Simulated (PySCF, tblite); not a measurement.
# C8H11N: changes of charge, part 3 of 4

tblite 0.8.0 and PySCF 2.14.0. Atoms count from 0. The steps go on from the part before.

## Step 16: Single point (C₈H₁₁N+ (doublet)): HSE06/6-311+G**

Geometry: PBE0-D3(BJ)/def2-SVP, that of another charge or spin state.

What the job is given:

```
{"job": {"kind": "sp", "xc": "HSE06", "basis": "6-311+G**", "grid": 2, "scf": {"conv": 1e-06}}, "charge": 1, "multiplicity": 2}
C      3.007062     0.743612     0.034907
C      1.590668     0.243372     0.032843
C      1.317311    -1.128216     0.091079
C     -0.000708    -1.574307     0.092906
C     -1.082942    -0.694948     0.037519
C     -2.499974    -1.183333     0.058741
C     -0.814199     0.689047    -0.028220
N     -1.856158     1.600089    -0.039339
C      0.517813     1.131671    -0.028531
H      3.577726     0.329072    -0.811358
H      3.533255     0.443165     0.955126
H      3.050666     1.839729    -0.033880
H      2.138467    -1.848005     0.136559
H     -0.205019    -2.647987     0.142040
H     -2.542289    -2.275815     0.165345
H     -3.067023    -0.739386     0.894822
H     -3.041975    -0.926568    -0.870024
H     -2.733236     1.274413    -0.423698
H     -1.619334     2.535268    -0.343269
H      0.715007     2.207405    -0.075832
```

Log:

```text
final grid: 159752 points
cycle   1  E = -365.6029326194  dE =  1.514e+00  |g| = 2.863e-01  |ddm| = 7.098e+00
cycle   2  E = -365.5431330716  dE =  5.980e-02  |g| = 4.265e-01  |ddm| = 6.415e+00
cycle   3  E = -365.6367329937  dE = -9.360e-02  |g| = 1.586e-01  |ddm| = 3.083e+00
cycle   4  E = -365.6499601751  dE = -1.323e-02  |g| = 4.319e-02  |ddm| = 6.017e-01
cycle   5  E = -365.6509331361  dE = -9.730e-04  |g| = 1.622e-02  |ddm| = 2.553e-01
cycle   6  E = -365.6510909933  dE = -1.579e-04  |g| = 5.051e-03  |ddm| = 7.631e-02
cycle   7  E = -365.6511175082  dE = -2.651e-05  |g| = 3.859e-03  |ddm| = 5.685e-02
cycle   8  E = -365.6511314825  dE = -1.397e-05  |g| = 1.822e-03  |ddm| = 3.041e-02
cycle   9  E = -365.6511362603  dE = -4.778e-06  |g| = 6.140e-04  |ddm| = 1.959e-02
cycle  10  E = -365.6511370289  dE = -7.686e-07  |g| = 4.291e-04  |ddm| = 6.382e-03
converged SCF energy = -365.6511370289
```

Run time: 67 s. Hardware: 1 thread of Intel Xeon Platinum 8488C, shared host; peak memory 1.2 GiB.

## Step 17: Single point (C₈H₁₁N): HSE06/6-311+G**

Geometry: PBE0-D3(BJ)/def2-SVP, that of another charge or spin state.

What the job is given:

```
{"job": {"kind": "sp", "xc": "HSE06", "basis": "6-311+G**", "grid": 2, "scf": {"conv": 1e-06}}, "charge": 0, "multiplicity": 1}
C      3.018521     0.737003     0.005921
C      1.596197     0.289123     0.008880
C      1.291935    -1.106245     0.096153
C     -0.022988    -1.580577     0.103071
C     -1.103136    -0.717331     0.025907
C     -2.514150    -1.197000     0.029886
C     -0.803868     0.699601    -0.062448
N     -1.801870     1.573391    -0.137331
C      0.544117     1.167964    -0.068578
H      3.562094     0.287391    -0.840374
H      3.528524     0.403997     0.923961
H      3.107150     1.828214    -0.064359
H      2.116523    -1.821239     0.159928
H     -0.204420    -2.655202     0.171589
H     -2.555426    -2.289159     0.120766
H     -3.085805    -0.775412     0.874480
H     -3.037878    -0.925112    -0.902902
H     -2.772033     1.275104    -0.136531
H     -1.623097     2.571200    -0.200833
H      0.725961     2.243504    -0.136386
```

Log:

```text
final grid: 159752 points
cycle   1  E = -365.8366752391  dE =  1.293e+00  |g| = 5.274e-01  |ddm| = 9.308e+00
cycle   2  E = -365.7976162770  dE =  3.906e-02  |g| = 6.488e-01  |ddm| = 4.229e+00
cycle   3  E = -365.9128704712  dE = -1.153e-01  |g| = 1.276e-01  |ddm| = 3.384e+00
cycle   4  E = -365.9163130722  dE = -3.443e-03  |g| = 6.029e-02  |ddm| = 8.265e-01
cycle   5  E = -365.9173116033  dE = -9.985e-04  |g| = 1.199e-02  |ddm| = 4.229e-01
cycle   6  E = -365.9173478742  dE = -3.627e-05  |g| = 3.096e-03  |ddm| = 6.781e-02
cycle   7  E = -365.9173497547  dE = -1.880e-06  |g| = 1.494e-03  |ddm| = 2.065e-02
cycle   8  E = -365.9173503128  dE = -5.582e-07  |g| = 3.158e-04  |ddm| = 5.838e-03
converged SCF energy = -365.9173503128
```

Wall time 40 s (1 thread of Intel Xeon Platinum 8488C, shared host); peak memory 1.2 GiB.

## Step 18: Single point (C8H11N+ (doublet), C[C]1C=C(N)C(C)=C[CH+]1): HSE06/6-311+G**

Geometry: PBE0-D3(BJ)/def2-SVP.

Settings changed since step 17:

```diff
@@ -1,2 +1,2 @@
-{"job": {"kind": "sp", "xc": "HSE06", "basis": "6-311+G**", "grid": 2, "scf": {"conv": 1e-06}}, "charge": 0, "multiplicity": 1}
+{"job": {"kind": "sp", "xc": "HSE06", "basis": "6-311+G**", "grid": 2, "scf": {"conv": 1e-06}}, "charge": 1, "multiplicity": 2}
 C      3.018521     0.737003     0.005921
```

Log:

```text
final grid: 159752 points
cycle   1  E = -365.6096096889  dE =  1.520e+00  |g| = 2.925e-01  |ddm| = 6.576e+00
cycle   2  E = -365.5492751859  dE =  6.033e-02  |g| = 4.341e-01  |ddm| = 6.436e+00
cycle   3  E = -365.6490371692  dE = -9.976e-02  |g| = 1.467e-01  |ddm| = 2.393e+00
cycle   4  E = -365.6600207161  dE = -1.098e-02  |g| = 4.282e-02  |ddm| = 5.691e-01
cycle   5  E = -365.6610346991  dE = -1.014e-03  |g| = 1.553e-02  |ddm| = 2.426e-01
cycle   6  E = -365.6611939428  dE = -1.592e-04  |g| = 4.599e-03  |ddm| = 6.550e-02
cycle   7  E = -365.6612327878  dE = -3.884e-05  |g| = 2.221e-03  |ddm| = 7.280e-02
cycle   8  E = -365.6612437050  dE = -1.092e-05  |g| = 1.617e-03  |ddm| = 2.907e-02
cycle   9  E = -365.6612458865  dE = -2.181e-06  |g| = 7.007e-04  |ddm| = 9.190e-03
cycle  10  E = -365.6612464866  dE = -6.001e-07  |g| = 3.376e-04  |ddm| = 5.086e-03
converged SCF energy = -365.6612464866
```

It took 67 s on 1 thread of Intel Xeon Platinum 8488C, shared host; peak memory 1.2 GiB.

## Step 19: Changes of charge: HSE06/6-311+G**

This step combines the energies above: geometries from PBE0-D3(BJ)/def2-SVP, zero-point and thermal terms from GFN2-xTB.

What the job is given:

```
{"job": {"kind": "rx", "dirs": [1], "geom": {"xc": "PBE0", "basis": "def2-SVP", "d3": "d3bj", "grid": 1}, "level": {"xc": "HSE06", "basis": "6-311+G**", "scf": {"conv": 1e-06}}}, "charge": 0, "multiplicity": 1}
C      3.007062     0.743612     0.034907
C      1.590668     0.243372     0.032843
C      1.317311    -1.128216     0.091079
C     -0.000708    -1.574307     0.092906
C     -1.082942    -0.694948     0.037519
C     -2.499974    -1.183333     0.058741
C     -0.814199     0.689047    -0.028220
N     -1.856158     1.600089    -0.039339
C      0.517813     1.131671    -0.028531
H      3.577726     0.329072    -0.811358
H      3.533255     0.443165     0.955126
H      3.050666     1.839729    -0.033880
H      2.138467    -1.848005     0.136559
H     -0.205019    -2.647987     0.142040
H     -2.542289    -2.275815     0.165345
H     -3.067023    -0.739386     0.894822
H     -3.041975    -0.926568    -0.870024
H     -2.733236     1.274413    -0.423698
H     -1.619334     2.535268    -0.343269
H      0.715007     2.207405    -0.075832
```

Output (the driver's rows laid out field by field):

```text
ionisation and electron attachment, HSE06/6-311+G** // PBE0-D3(BJ)/def2-SVP

row 1
  change                  oxidation
  charge                  1
  multiplicity            2
  vertical_ev             7.4348
  vertical_s2             0.772
  formula                 C8H11N
  smiles                  C[C]1C=C(N)C(C)=C[CH+]1
  kept                    yes
  pieces                  1
  point_group             Cs
  adiabatic_electronic_ev 7.1597
  adiabatic_ev            7.111
  free_energy_ev          7.1048
  s2                      0.776
  bonds_moved             6 7 1.384 1.329; 4 6 1.411 1.451; 1 2 1.4 1.431; 6 8 1.404 1.427
  spin_on                 2 C 0.406; 7 N 0.302; 4 C 0.279; 3 C -0.136
  charge_moved            7 N 0.188; 2 C 0.14; 4 C 0.097
  vertical_back_ev        6.9689
  relaxation_parent_ev    0.1908
  relaxation_ion_ev       0.2751
  reorganisation_ev       0.4659
```

Wall time 3.6 min (1 thread of Intel Xeon Platinum 8488C, shared host); peak memory 1.2 GiB.

Energy taken up on oxidation, or given off on reduction (eV; adiabatic with zero-point energy):

```tsv
change	product	vertical	adiabatic	free energy	reorganisation	⟨S²⟩
oxidation (multiplicity 2)	C[C]1C=C(N)C(C)=C[CH+]1	7.43	7.11	7.10	0.47	0.78
```

On oxidation to multiplicity 2 charge changes most on N7 (+0.19 e), C2 (+0.14 e), C4 (+0.10 e); the spin sits on C2 (0.41), N7 (0.30), C4 (0.28); the bond C6–N7 goes from 1.384 to 1.329 Å.

## Step 20: Single point (C₈H₁₁N): TPSS-D3(BJ)/def2-SVPD

Geometry: PBE0-D3(BJ)/def2-SVP.

Settings changed since step 19:

```diff
@@ -1,2 +1,2 @@
-{"job": {"kind": "rx", "dirs": [1], "geom": {"xc": "PBE0", "basis": "def2-SVP", "d3": "d3bj", "grid": 1}, "level": {"xc": "HSE06", "basis": "6-311+G**", "scf": {"conv": 1e-06}}}, "charge": 0, "multiplicity": 1}
+{"job": {"kind": "sp", "xc": "TPSS", "basis": "def2-SVPD", "d3": "d3bj", "grid": 3}, "charge": 0, "multiplicity": 1}
 C      3.007062     0.743612     0.034907
```

Log:

```text
coarse grid: 73752 points
cycle   1  E = -365.9875224253  dE =  8.945e-01  |g| = 5.958e-01  |ddm| = 1.654e+01
cycle   2  E = -365.8953310738  dE =  9.219e-02  |g| = 8.203e-01  |ddm| = 7.116e+00
cycle   3  E = -366.0863057531  dE = -1.910e-01  |g| = 1.222e-01  |ddm| = 3.718e+00
cycle   4  E = -366.0889439421  dE = -2.638e-03  |g| = 7.699e-02  |ddm| = 5.309e-01
cycle   5  E = -366.0906455434  dE = -1.702e-03  |g| = 1.843e-02  |ddm| = 2.837e-01
cycle   6  E = -366.0907299993  dE = -8.446e-05  |g| = 5.360e-03  |ddm| = 7.141e-02
cycle   7  E = -366.0907356117  dE = -5.612e-06  |g| = 2.470e-03  |ddm| = 1.855e-02
final grid: 234736 points
cycle   8  E = -366.0907809680  dE =  8.980e-06  |g| = 6.067e-03  |ddm| = 5.756e-02
cycle   9  E = -366.0907194747  dE =  6.149e-05  |g| = 1.548e-02  |ddm| = 5.939e-02
cycle  10  E = -366.0907918550  dE = -7.238e-05  |g| = 7.661e-04  |ddm| = 4.286e-02
cycle  11  E = -366.0907920070  dE = -1.520e-07  |g| = 1.022e-04  |ddm| = 2.366e-03
cycle  12  E = -366.0907920096  dE = -2.614e-09  |g| = 2.562e-05  |ddm| = 3.041e-04
converged SCF energy = -366.0907920096
```

Wall time 66 s (1 thread of Intel Xeon Platinum 8488C, shared host); peak memory 0.77 GiB.

## Step 21: Single point (C8H11N+ (doublet)): TPSS-D3(BJ)/def2-SVPD

Geometry: PBE0-D3(BJ)/def2-SVP, that of another charge or spin state.

Settings changed since step 20:

```diff
@@ -1,2 +1,2 @@
-{"job": {"kind": "sp", "xc": "TPSS", "basis": "def2-SVPD", "d3": "d3bj", "grid": 3}, "charge": 0, "multiplicity": 1}
+{"job": {"kind": "sp", "xc": "TPSS", "basis": "def2-SVPD", "d3": "d3bj", "grid": 3}, "charge": 1, "multiplicity": 2}
 C      3.007062     0.743612     0.034907
```

Log:

```text
final grid: 234736 points
cycle   1  E = -365.6725566595  dE =  1.130e-01  |g| = 4.870e-01  |ddm| = 2.523e+00
cycle   2  E = -364.9671166035  dE =  7.054e-01  |g| = 1.166e+00  |ddm| = 4.569e+00
cycle   3  E = -365.7711529210  dE = -8.040e-01  |g| = 2.865e-01  |ddm| = 3.003e+00
cycle   4  E = -365.8093249330  dE = -3.817e-02  |g| = 1.440e-01  |ddm| = 1.192e+00
cycle   5  E = -365.8217552863  dE = -1.243e-02  |g| = 3.521e-02  |ddm| = 3.618e-01
cycle   6  E = -365.8222493441  dE = -4.941e-04  |g| = 1.807e-02  |ddm| = 1.505e-01
cycle   7  E = -365.8224123584  dE = -1.630e-04  |g| = 9.919e-03  |ddm| = 6.639e-02
cycle   8  E = -365.8224616055  dE = -4.925e-05  |g| = 2.898e-03  |ddm| = 3.058e-02
cycle   9  E = -365.8224667783  dE = -5.173e-06  |g| = 1.994e-03  |ddm| = 1.472e-02
cycle  10  E = -365.8224691125  dE = -2.334e-06  |g| = 7.081e-04  |ddm| = 7.742e-03
cycle  11  E = -365.8224696977  dE = -5.852e-07  |g| = 4.094e-04  |ddm| = 4.569e-03
cycle  12  E = -365.8224698060  dE = -1.083e-07  |g| = 1.996e-04  |ddm| = 1.645e-03
cycle  13  E = -365.8224698425  dE = -3.647e-08  |g| = 1.053e-04  |ddm| = 1.350e-03
cycle  14  E = -365.8224698480  dE = -5.523e-09  |g| = 5.908e-05  |ddm| = 5.532e-04
converged SCF energy = -365.8224698480
```

It took 2.5 min on 1 thread of Intel Xeon Platinum 8488C, shared host; peak memory 0.8 GiB.

## Step 22: Single point (C₈H₁₁N): TPSS-D3(BJ)/def2-SVPD

Geometry: PBE0-D3(BJ)/def2-SVP, that of another charge or spin state.

What the job is given:

```
{"job": {"kind": "sp", "xc": "TPSS", "basis": "def2-SVPD", "d3": "d3bj", "grid": 3}, "charge": 0, "multiplicity": 1}
C      3.018521     0.737003     0.005921
C      1.596197     0.289123     0.008880
C      1.291935    -1.106245     0.096153
C     -0.022988    -1.580577     0.103071
C     -1.103136    -0.717331     0.025907
C     -2.514150    -1.197000     0.029886
C     -0.803868     0.699601    -0.062448
N     -1.801870     1.573391    -0.137331
C      0.544117     1.167964    -0.068578
H      3.562094     0.287391    -0.840374
H      3.528524     0.403997     0.923961
H      3.107150     1.828214    -0.064359
H      2.116523    -1.821239     0.159928
H     -0.204420    -2.655202     0.171589
H     -2.555426    -2.289159     0.120766
H     -3.085805    -0.775412     0.874480
H     -3.037878    -0.925112    -0.902902
H     -2.772033     1.275104    -0.136531
H     -1.623097     2.571200    -0.200833
H      0.725961     2.243504    -0.136386
```

Log:

```text
coarse grid: 73752 points
cycle   1  E = -365.9742741420  dE =  9.193e-01  |g| = 6.098e-01  |ddm| = 1.671e+01
cycle   2  E = -365.8563877405  dE =  1.179e-01  |g| = 8.697e-01  |ddm| = 6.889e+00
cycle   3  E = -366.0734788062  dE = -2.171e-01  |g| = 1.946e-01  |ddm| = 3.692e+00
cycle   4  E = -366.0833122511  dE = -9.833e-03  |g| = 6.668e-02  |ddm| = 6.521e-01
cycle   5  E = -366.0845481537  dE = -1.236e-03  |g| = 2.079e-02  |ddm| = 3.004e-01
cycle   6  E = -366.0846567093  dE = -1.086e-04  |g| = 6.249e-03  |ddm| = 8.541e-02
cycle   7  E = -366.0846642778  dE = -7.568e-06  |g| = 3.105e-03  |ddm| = 2.192e-02
final grid: 234736 points
cycle   8  E = -366.0846904730  dE =  1.342e-05  |g| = 7.493e-03  |ddm| = 5.853e-02
cycle   9  E = -366.0845972965  dE =  9.318e-05  |g| = 1.919e-02  |ddm| = 6.936e-02
cycle  10  E = -366.0847065030  dE = -1.092e-04  |g| = 1.207e-03  |ddm| = 5.110e-02
cycle  11  E = -366.0847068760  dE = -3.730e-07  |g| = 1.657e-04  |ddm| = 3.024e-03
cycle  12  E = -366.0847068827  dE = -6.726e-09  |g| = 2.574e-05  |ddm| = 4.469e-04
converged SCF energy = -366.0847068827
```

Run time: 64 s. Hardware: 1 thread of Intel Xeon Platinum 8488C, shared host; peak memory 0.74 GiB.

## Step 23: Single point (C8H11N+ (doublet), C[C]1C=C(N)C(C)=C[CH+]1): TPSS-D3(BJ)/def2-SVPD

Geometry: PBE0-D3(BJ)/def2-SVP.

Settings changed since step 22:

```diff
@@ -1,2 +1,2 @@
-{"job": {"kind": "sp", "xc": "TPSS", "basis": "def2-SVPD", "d3": "d3bj", "grid": 3}, "charge": 0, "multiplicity": 1}
+{"job": {"kind": "sp", "xc": "TPSS", "basis": "def2-SVPD", "d3": "d3bj", "grid": 3}, "charge": 1, "multiplicity": 2}
 C      3.018521     0.737003     0.005921
```

Log:

```text
final grid: 234736 points
cycle   1  E = -365.7480529215  dE =  4.846e-02  |g| = 3.792e-01  |ddm| = 2.367e+00
cycle   2  E = -365.5260087585  dE =  2.220e-01  |g| = 7.260e-01  |ddm| = 3.930e+00
cycle   3  E = -365.8042822472  dE = -2.783e-01  |g| = 2.086e-01  |ddm| = 2.256e+00
cycle   4  E = -365.8308714504  dE = -2.659e-02  |g| = 4.598e-02  |ddm| = 7.258e-01
cycle   5  E = -365.8320306952  dE = -1.159e-03  |g| = 1.927e-02  |ddm| = 1.559e-01
cycle   6  E = -365.8322136363  dE = -1.829e-04  |g| = 6.804e-03  |ddm| = 9.317e-02
cycle   7  E = -365.8322373192  dE = -2.368e-05  |g| = 3.774e-03  |ddm| = 2.854e-02
cycle   8  E = -365.8322456527  dE = -8.334e-06  |g| = 1.331e-03  |ddm| = 1.233e-02
cycle   9  E = -365.8322475773  dE = -1.925e-06  |g| = 6.535e-04  |ddm| = 8.515e-03
cycle  10  E = -365.8322479358  dE = -3.585e-07  |g| = 2.767e-04  |ddm| = 3.415e-03
cycle  11  E = -365.8322479919  dE = -5.610e-08  |g| = 2.146e-04  |ddm| = 1.628e-03
cycle  12  E = -365.8322480177  dE = -2.574e-08  |g| = 5.822e-05  |ddm| = 6.871e-04
cycle  13  E = -365.8322480185  dE = -8.735e-10  |g| = 5.402e-05  |ddm| = 3.499e-04
converged SCF energy = -365.8322480185
```

Run time: 2.3 min. Hardware: 1 thread of Intel Xeon Platinum 8488C, shared host; peak memory 0.77 GiB.

## Step 24: Single point (C8H11N): TPSS-D3(BJ)/def2-SVPD in acetonitrile

Geometry: PBE0-D3(BJ)/def2-SVP.

What the job is given:

```
{"job": {"kind": "sp", "xc": "TPSS", "basis": "def2-SVPD", "d3": "d3bj", "grid": 3, "solvent": "acetonitrile"}, "charge": 0, "multiplicity": 1}
C      3.007062     0.743612     0.034907
C      1.590668     0.243372     0.032843
C      1.317311    -1.128216     0.091079
C     -0.000708    -1.574307     0.092906
C     -1.082942    -0.694948     0.037519
C     -2.499974    -1.183333     0.058741
C     -0.814199     0.689047    -0.028220
N     -1.856158     1.600089    -0.039339
C      0.517813     1.131671    -0.028531
H      3.577726     0.329072    -0.811358
H      3.533255     0.443165     0.955126
H      3.050666     1.839729    -0.033880
H      2.138467    -1.848005     0.136559
H     -0.205019    -2.647987     0.142040
H     -2.542289    -2.275815     0.165345
H     -3.067023    -0.739386     0.894822
H     -3.041975    -0.926568    -0.870024
H     -2.733236     1.274413    -0.423698
H     -1.619334     2.535268    -0.343269
H      0.715007     2.207405    -0.075832
```

Log:

```text
final grid: 234736 points
cycle   1  E = -366.0990632491  dE = -8.473e-04  |g| = 3.782e-02  |ddm| = 1.403e+00
cycle   2  E = -366.0985864011  dE =  4.768e-04  |g| = 5.575e-02  |ddm| = 4.470e-01
cycle   3  E = -366.0994710553  dE = -8.847e-04  |g| = 1.170e-02  |ddm| = 2.429e-01
cycle   4  E = -366.0995058281  dE = -3.477e-05  |g| = 2.642e-03  |ddm| = 4.720e-02
cycle   5  E = -366.0995077814  dE = -1.953e-06  |g| = 8.861e-04  |ddm| = 1.150e-02
cycle   6  E = -366.0995079580  dE = -1.766e-07  |g| = 3.130e-04  |ddm| = 3.891e-03
cycle   7  E = -366.0995079792  dE = -2.114e-08  |g| = 1.217e-04  |ddm| = 1.425e-03
cycle   8  E = -366.0995079830  dE = -3.883e-09  |g| = 3.086e-05  |ddm| = 4.600e-04
converged SCF energy = -366.0995079830
```

Wall time 54 s (1 thread of Intel Xeon Platinum 8488C, shared host); peak memory 1.5 GiB.

(Continued in part 4 of 4.)
